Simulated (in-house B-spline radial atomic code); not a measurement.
# Lv³⁹⁺: excited configurations

How much energy does it take to promote electrons of Lv³⁹⁺ to other shells? Each configuration is solved by itself and compared with the reference.

Method: Dirac-Hartree-Fock, average of configuration, Fermi nucleus, basis-set limit. Code: in-house B-spline radial atomic code version 1.

## Step 1: Starting point

| Quantity | Value |
| --- | --- |
| element | livermorium (Z = 116) |
| charge | +39 |
| electrons | 77 |
| configuration | [Xe] 4f14 5d9 |
| Hamiltonian | Dirac-Coulomb |
| nucleus | Fermi, rms radius 6.123 fm |

The outer shells:

[Xe] 4f14 5d9
```
[Xe] core
4f [↑↓][↑↓][↑↓][↑↓][↑↓][↑↓][↑↓]
5d [↑↓][↑↓][↑↓][↑↓][↑ ]
```

The boxes draw the filling by Hund's rule, which heavy ions in jj coupling don't follow; these runs average over all states of the configuration.

The configuration is taken from the isoelectronic series, and need not be the lowest at this charge.

Settings of the run:

```ini
Z = 116
electrons = 77.0
configuration = [Xe] 4f14 5d9
hamiltonian = dirac
method = hf
spin_polarised = False
nucleus = fermi
rms_radius = 6.122588435307758
mass_number = 293
atomic_mass = 293.204583
speed_of_light = 137.035999084
```

This reference run was done before. Its total energy is -51483.523947 hartree, and its levels are (the highest eight at most):

| orbital | occupation | energy (eV) | <r> (bohr) |
| --- | --- | --- | --- |
| 4d5/2 | 6 | -3024.39 | 0.2543 |
| 4f5/2 | 6 | -2488.12 | 0.2325 |
| 4f7/2 | 8 | -2443.20 | 0.2377 |
| 5s1/2 | 2 | -2153.88 | 0.4107 |
| 5p1/2 | 2 | -2026.66 | 0.4132 |
| 5p3/2 | 4 | -1713.21 | 0.4811 |
| 5d3/2 | 3.6 | -1517.78 | 0.4910 |
| 5d5/2 | 5.4 | -1469.86 | 0.5084 |

## Step 2: Run with [Xe] 4f14 5d8 6s1

Changes to the settings of step 1:

```diff
@@ -2,3 +2,3 @@
 electrons = 77.0
-configuration = [Xe] 4f14 5d9
+configuration = [Xe] 4f14 5d8 6s1
 hamiltonian = dirac
```

Main fields of the result record, rounded:

```text
{
  "status": "converged",
  "scf [iteration, energy, orbital gradient]": [
    [1, -51230.6758772, 8.85],
    [2, -51448.2661963, 2.76],
    [3, -51469.8540944, 0.969],
    [4, -51472.432729, 0.336],
    [5, -51472.7340503, 0.102],
    [6, -51472.7707915, 0.00265],
    [7, -51472.7707999, 0.000154],
    [8, -51472.7708, 4.63e-06],
    [9, -51472.7708, 9.64e-08]
  ],
  "energy [hartree]": {"total": -51472.7708, "kinetic": 77011.8041744, "nuclear": -142012.168364, "coulomb": 14194.7594937, "exact_exchange": -667.166103574},
  "breit [hartree]": {"gaunt": 101.8835, "retardation": -10.12812, "frequency_dependence": -2.977087},
  "qed [hartree]": {"uehling": -40.73286, "wichmann_kroll": 2.61563},
  "recoil [hartree]": 0.04401394,
  "orbitals [hartree, bohr; first row names the columns]": [
    ["name", "occ", "eps", "<r>"],
    ["1s1/2", 2.0, -7843.3246, 0.0091518],
    ["2s1/2", 2.0, -1669.8444, 0.037476],
    ["2p1/2", 2.0, -1631.3961, 0.028698],
    ["2p3/2", 4.0, -1141.7479, 0.042823],
    ["3s1/2", 2.0, -490.45942, 0.099928],
    ["3p1/2", 2.0, -471.09992, 0.09197],
    ["3p3/2", 4.0, -350.93685, 0.11696],
    ["3d3/2", 4.0, -320.27198, 0.099597],
    ["3d5/2", 6.0, -300.83835, 0.10623],
    ["4s1/2", 2.0, -177.42763, 0.21375],
    ["4p1/2", 2.0, -167.72122, 0.20879],
    ["4p3/2", 4.0, -132.30441, 0.25213],
    ["4d3/2", 4.0, -117.13389, 0.24298],
    ["4d5/2", 6.0, -111.5789, 0.25415],
    ["5s1/2", 2.0, -79.504198, 0.40991],
    ["5p1/2", 2.0, -74.77522, 0.41242],
    ["5p3/2", 4.0, -63.201847, 0.48049],
    ["4f5/2", 6.0, -91.889819, 0.23236],
    ["4f7/2", 8.0, -90.236541, 0.23748],
    ["5d3/2", 3.2, -56.061508, 0.48993],
    ["5d5/2", 4.8, -54.293949, 0.50727],
    ["6s1/2", 1.0, -43.942004, 0.69518]
  ],
  "sum_r [bohr^k]": {"-1": 1225.543, "1": 18.11827, "2": 6.928718},
  "energy_minus_base [hartree]": 10.7531465
}
```

Wall time 1 s (1 thread, shared host).

energy_minus_base is the energy less that of the reference run.

Radial density 4πr²n(r) and radial functions P(r) = rR(r):

| r (bohr) | 4πr²n | 5d5/2 | 6s1/2 |
| --- | --- | --- | --- |
| 0.00107 | 99.59 | 0.0001 | 0.2377 |
| 0.00161 | 138.6 | 0.0002 | 0.2689 |
| 0.00242 | 179.9 | 0.0007 | 0.2851 |
| 0.00364 | 212.3 | 0.0022 | 0.2697 |
| 0.00546 | 220.6 | 0.0067 | 0.2004 |
| 0.00820 | 200.8 | 0.0194 | 0.0564 |
| 0.0123 | 180.3 | 0.0534 | -0.1548 |
| 0.0185 | 202.1 | 0.1366 | -0.3549 |
| 0.0278 | 236.7 | 0.3093 | -0.3565 |
| 0.0417 | 209.1 | 0.5768 | 0.0058 |
| 0.0627 | 212.4 | 0.7757 | 0.4951 |
| 0.0941 | 234.0 | 0.4690 | 0.3078 |
| 0.141 | 164.5 | -0.5149 | -0.5897 |
| 0.212 | 185.6 | -1.0201 | -0.3390 |
| 0.319 | 92.24 | 0.3293 | 0.9671 |
| 0.478 | 54.73 | 1.6881 | -0.1170 |
| 0.719 | 13.32 | 0.9867 | -1.5404 |
| 1.08 | 0.4649 | 0.1314 | -0.5634 |
| 1.62 | 0.0008186 | 0.0025 | -0.0278 |
| 2.43 | 1.094e-08 | 0.0000 | -0.0001 |

Clear maxima of the radial density (full grid of the record): 0.0055, 0.028, 0.077, 0.21 bohr.

## Step 3: Configuration [Xe] 4f14 5d8 8d1

Changes to the settings of step 2:

```diff
@@ -2,3 +2,3 @@
 electrons = 77.0
-configuration = [Xe] 4f14 5d8 6s1
+configuration = [Xe] 4f14 5d8 8d1
 hamiltonian = dirac
```

Main fields:

```text
{
  "status": "converged",
  "scf [iteration, energy, orbital gradient]": [
    [1, -51201.8609311, 8.9],
    [2, -51421.2017533, 2.79],
    [3, -51442.5186639, 0.983],
    [4, -51445.0898857, 0.342],
    [5, -51445.3942217, 0.103],
    [6, -51445.4306354, 0.00269],
    [7, -51445.4306438, 0.000184],
    [8, -51445.4306439, 5.92e-06],
    [9, -51445.4306439, 1.23e-07]
  ],
  "energy [hartree]": {"total": -51445.4306439, "kinetic": 76964.6852748, "nuclear": -141874.323519, "coulomb": 14130.6614904, "exact_exchange": -666.453889634},
  "breit [hartree]": {"gaunt": 101.8327, "retardation": -10.12182, "frequency_dependence": -2.978828},
  "qed [hartree]": {"uehling": -40.70402, "wichmann_kroll": 2.61399},
  "recoil [hartree]": 0.04400129,
  "orbitals [hartree, bohr; first row names the columns]": [
    ["name", "occ", "eps", "<r>"],
    ["1s1/2", 2.0, -7844.3278, 0.0091517],
    ["2s1/2", 2.0, -1670.7625, 0.037475],
    ["2p1/2", 2.0, -1632.3437, 0.028698],
    ["2p3/2", 4.0, -1142.6709, 0.042822],
    ["3s1/2", 2.0, -491.33197, 0.099928],
    ["3p1/2", 2.0, -471.9906, 0.091967],
    ["3p3/2", 4.0, -351.81567, 0.11696],
    ["3d3/2", 4.0, -321.15958, 0.099591],
    ["3d5/2", 6.0, -301.72314, 0.10622],
    ["4s1/2", 2.0, -178.25153, 0.21375],
    ["4p1/2", 2.0, -168.56443, 0.20875],
    ["4p3/2", 4.0, -133.12859, 0.25205],
    ["4d3/2", 4.0, -117.96717, 0.2429],
    ["4d5/2", 6.0, -112.40759, 0.25404],
    ["5s1/2", 2.0, -80.226457, 0.40966],
    ["5p1/2", 2.0, -75.526634, 0.41197],
    ["5p3/2", 4.0, -63.909043, 0.47929],
    ["4f5/2", 6.0, -92.727404, 0.23224],
    ["4f7/2", 8.0, -91.072309, 0.23736],
    ["5d3/2", 3.2, -56.774059, 0.48866],
    ["5d5/2", 4.8, -54.994663, 0.5058],
    ["8d3/2", 0.4, -16.749719, 1.73],
    ["8d5/2", 0.6, -16.482253, 1.759]
  ],
  "sum_r [bohr^k]": {"-1": 1224.354, "1": 19.14999, "2": 9.779147},
  "energy_minus_base [hartree]": 38.0933027
}
```

Run time: 1.2 s. Hardware: 1 thread, shared host.

## Step 4: [Xe] 4f14 5d8 5g1

Changes to the settings of step 3:

```diff
@@ -2,3 +2,3 @@
 electrons = 77.0
-configuration = [Xe] 4f14 5d8 8d1
+configuration = [Xe] 4f14 5d8 5g1
 hamiltonian = dirac
```

Main fields:

```text
{
  "status": "converged",
  "scf [iteration, energy, orbital gradient]": [
    [1, -51221.1205694, 8.86],
    [2, -51439.4069425, 2.8],
    [3, -51462.3678356, 0.969],
    [4, -51465.0551642, 0.332],
    [5, -51465.3615826, 0.103],
    [6, -51465.4001389, 0.00265],
    [7, -51465.4001492, 0.00021],
    [8, -51465.4001493, 4.28e-06],
    [9, -51465.4001493, 4.03e-08]
  ],
  "energy [hartree]": {"total": -51465.4001493, "kinetic": 76982.7707585, "nuclear": -141997.078497, "coulomb": 14216.1306463, "exact_exchange": -667.223057135},
  "breit [hartree]": {"gaunt": 101.8157, "retardation": -10.1199, "frequency_dependence": -2.978226},
  "qed [hartree]": {"uehling": -40.70334, "wichmann_kroll": 2.613945},
  "recoil [hartree]": 0.04399823,
  "orbitals [hartree, bohr; first row names the columns]": [
    ["name", "occ", "eps", "<r>"],
    ["1s1/2", 2.0, -7843.2635, 0.0091517],
    ["2s1/2", 2.0, -1669.6769, 0.037475],
    ["2p1/2", 2.0, -1631.2648, 0.028698],
    ["2p3/2", 4.0, -1141.5795, 0.042821],
    ["3s1/2", 2.0, -490.19162, 0.099923],
    ["3p1/2", 2.0, -470.85665, 0.091961],
    ["3p3/2", 4.0, -350.66311, 0.11695],
    ["3d3/2", 4.0, -320.01987, 0.099582],
    ["3d5/2", 6.0, -300.57817, 0.10621],
    ["4s1/2", 2.0, -177.06208, 0.21376],
    ["4p1/2", 2.0, -167.3773, 0.20876],
    ["4p3/2", 4.0, -131.94936, 0.25212],
    ["4d3/2", 4.0, -116.79088, 0.24298],
    ["4d5/2", 6.0, -111.2343, 0.25416],
    ["5s1/2", 2.0, -79.159716, 0.4105],
    ["5p1/2", 2.0, -74.467201, 0.41292],
    ["5p3/2", 4.0, -62.931958, 0.48092],
    ["4f5/2", 6.0, -91.557455, 0.23238],
    ["4f7/2", 8.0, -89.902771, 0.23752],
    ["5d3/2", 3.2, -55.816433, 0.49079],
    ["5d5/2", 4.8, -54.057131, 0.50818],
    ["5g7/2", 0.44444, -36.630393, 0.53616],
    ["5g9/2", 0.55556, -36.550066, 0.53911]
  ],
  "sum_r [bohr^k]": {"-1": 1225.412, "1": 17.972, "2": 6.727117},
  "energy_minus_base [hartree]": 18.1237973
}
```

Wall time 1.2 s (1 thread, shared host).

## Step 5: Configuration [Xe] 4f14 5d8 7p1

Changes to the settings of step 4:

```diff
@@ -2,3 +2,3 @@
 electrons = 77.0
-configuration = [Xe] 4f14 5d8 5g1
+configuration = [Xe] 4f14 5d8 7p1
 hamiltonian = dirac
```

Main fields:

```text
{
  "status": "converged",
  "scf [iteration, energy, orbital gradient]": [
    [1, -51211.331016, 8.86],
    [2, -51430.0601467, 2.76],
    [3, -51451.5959244, 0.971],
    [4, -51454.1785062, 0.337],
    [5, -51454.4818546, 0.102],
    [6, -51454.5185748, 0.00266],
    [7, -51454.5185832, 0.000167],
    [8, -51454.5185833, 5.27e-06],
    [9, -51454.5185833, 1.31e-07]
  ],
  "energy [hartree]": {"total": -51454.5185833, "kinetic": 76977.5903945, "nuclear": -141919.566028, "coulomb": 14154.057946, "exact_exchange": -666.600895762},
  "breit [hartree]": {"gaunt": 101.8547, "retardation": -10.12483, "frequency_dependence": -2.980383},
  "qed [hartree]": {"uehling": -40.70561, "wichmann_kroll": 2.614122},
  "recoil [hartree]": 0.04400319,
  "orbitals [hartree, bohr; first row names the columns]": [
    ["name", "occ", "eps", "<r>"],
    ["1s1/2", 2.0, -7843.9567, 0.0091518],
    ["2s1/2", 2.0, -1670.4268, 0.037476],
    ["2p1/2", 2.0, -1632.0025, 0.028698],
    ["2p3/2", 4.0, -1142.3397, 0.042822],
    ["3s1/2", 2.0, -491.01447, 0.099929],
    ["3p1/2", 2.0, -471.67284, 0.091967],
    ["3p3/2", 4.0, -351.50084, 0.11696],
    ["3d3/2", 4.0, -320.84084, 0.099593],
    ["3d5/2", 6.0, -301.40524, 0.10623],
    ["4s1/2", 2.0, -177.94741, 0.21376],
    ["4p1/2", 2.0, -168.26013, 0.20876],
    ["4p3/2", 4.0, -132.82901, 0.25207],
    ["4d3/2", 4.0, -117.66308, 0.24292],
    ["4d5/2", 6.0, -112.10461, 0.25407],
    ["5s1/2", 2.0, -79.945338, 0.40973],
    ["5p1/2", 2.0, -75.245835, 0.41204],
    ["5p3/2", 4.0, -63.63689, 0.47942],
    ["4f5/2", 6.0, -92.4226, 0.23227],
    ["4f7/2", 8.0, -90.767911, 0.23739],
    ["5d3/2", 3.2, -56.499049, 0.48891],
    ["5d5/2", 4.8, -54.72148, 0.50608],
    ["7p1/2", 0.33333, -27.350329, 1.0866],
    ["7p3/2", 0.66667, -24.842094, 1.1972]
  ],
  "sum_r [bohr^k]": {"-1": 1224.744, "1": 18.5667, "2": 7.873674},
  "energy_minus_base [hartree]": 29.0053633
}
```

It took 1.1 s on 1 thread, shared host.

## Step 6: Run with [Kr] 4d9 4f14 5s2 5p6 5d9 6d1

Changes to the settings of step 5:

```diff
@@ -2,3 +2,3 @@
 electrons = 77.0
-configuration = [Xe] 4f14 5d8 7p1
+configuration = [Kr] 4d9 4f14 5s2 5p6 5d9 6d1
 hamiltonian = dirac
```

Main fields:

```text
{
  "status": "converged",
  "scf [iteration, energy, orbital gradient]": [
    [1, -51156.3123536, 20.0],
    [2, -51207.9231153, 26.1],
    [3, -51359.6713047, 5.65],
    [4, -51393.3269795, 3.19],
    [5, -51402.043878, 1.29],
    [6, -51403.6164102, 0.48],
    [7, -51403.9147737, 0.108],
    [8, -51403.9206986, 0.0133],
    [9, -51403.9208565, 0.00365],
    [10, -51403.9208826, 0.000778],
    [11, -51403.9208831, 0.000188],
    [12, -51403.9208832, 3.22e-05],
    [13, -51403.9208832, 8.52e-06],
    [14, -51403.9208832, 2.4e-06],
    [15, -51403.9208832, 2.62e-07]
  ],
  "energy [hartree]": {"total": -51403.9208832, "kinetic": 76924.9364386, "nuclear": -141761.034263, "coulomb": 14094.1244083, "exact_exchange": -661.947466854},
  "breit [hartree]": {"gaunt": 101.7259, "retardation": -10.10901, "frequency_dependence": -2.978863},
  "qed [hartree]": {"uehling": -40.70894, "wichmann_kroll": 2.614303},
  "recoil [hartree]": 0.04403095,
  "orbitals [hartree, bohr; first row names the columns]": [
    ["name", "occ", "eps", "<r>"],
    ["1s1/2", 2.0, -7845.3431, 0.0091518],
    ["2s1/2", 2.0, -1671.762, 0.037474],
    ["2p1/2", 2.0, -1633.3537, 0.028697],
    ["2p3/2", 4.0, -1143.6507, 0.042819],
    ["3s1/2", 2.0, -492.12973, 0.099908],
    ["3p1/2", 2.0, -472.80808, 0.091947],
    ["3p3/2", 4.0, -352.56873, 0.11691],
    ["3d3/2", 4.0, -321.94753, 0.099671],
    ["3d5/2", 6.0, -302.49338, 0.10631],
    ["4s1/2", 2.0, -178.65524, 0.21343],
    ["4p1/2", 2.0, -168.94613, 0.20839],
    ["4p3/2", 4.0, -133.35837, 0.25153],
    ["4d3/2", 3.6, -111.22198, 0.22591],
    ["4d5/2", 5.4, -105.76559, 0.23651],
    ["4f5/2", 6.0, -93.097747, 0.23129],
    ["4f7/2", 8.0, -91.43139, 0.23634],
    ["5s1/2", 2.0, -80.184036, 0.40844],
    ["5p1/2", 2.0, -75.501281, 0.41064],
    ["5p3/2", 4.0, -63.786223, 0.47762],
    ["5d3/2", 3.6, -63.742281, 0.50274],
    ["5d5/2", 5.4, -61.808048, 0.52035],
    ["6d3/2", 0.4, -33.834626, 0.83313],
    ["6d5/2", 0.6, -33.050957, 0.85413]
  ],
  "sum_r [bohr^k]": {"-1": 1223.378, "1": 18.44269, "2": 7.331372},
  "energy_minus_base [hartree]": 79.6030634
}
```

It took 1.6 s on 1 thread, shared host.

## Step 7: The excitation energies

| net move | configuration | energy above the reference (eV) | largest <r> (bohr) |
| --- | --- | --- | --- |
| 5d → 6s | [Xe] 4f14 5d8 6s1 | 292.61 | 0.695 |
| 5d → 5g | [Xe] 4f14 5d8 5g1 | 493.17 | 0.539 |
| 5d → 7p | [Xe] 4f14 5d8 7p1 | 789.28 | 1.20 |
| 5d → 8d | [Xe] 4f14 5d8 8d1 | 1036.57 | 1.76 |
| 4d → 6d | [Kr] 4d9 4f14 5s2 5p6 5d9 6d1 | 2166.11 | 0.854 |

Quantum defects of the promoted electron, δ = n − ζ/√(−2ε) with ζ = 40 and ε its orbital energy in hartree:

| promotion | δ |
| --- | --- |
| 5d → 6s | 1.733 |
| 5d → 7p | 1.418 |
| 5d → 8d | 1.056 |
| 4d → 6d | 1.103 |

**Reading.** The energies run from 292.61 eV (5d → 6s) to 2166.11 eV (4d → 6d). Koopmans' estimate of the ionisation threshold is 1469.86 eV; 1 configuration exceeds it by over 2 % and could autoionise. Two partly filled shells share a symmetry and can mix in the average, which may lower the energy, for: 5d → 8d; 4d → 6d. These are averages over configurations, without correlation, not spectroscopic levels.
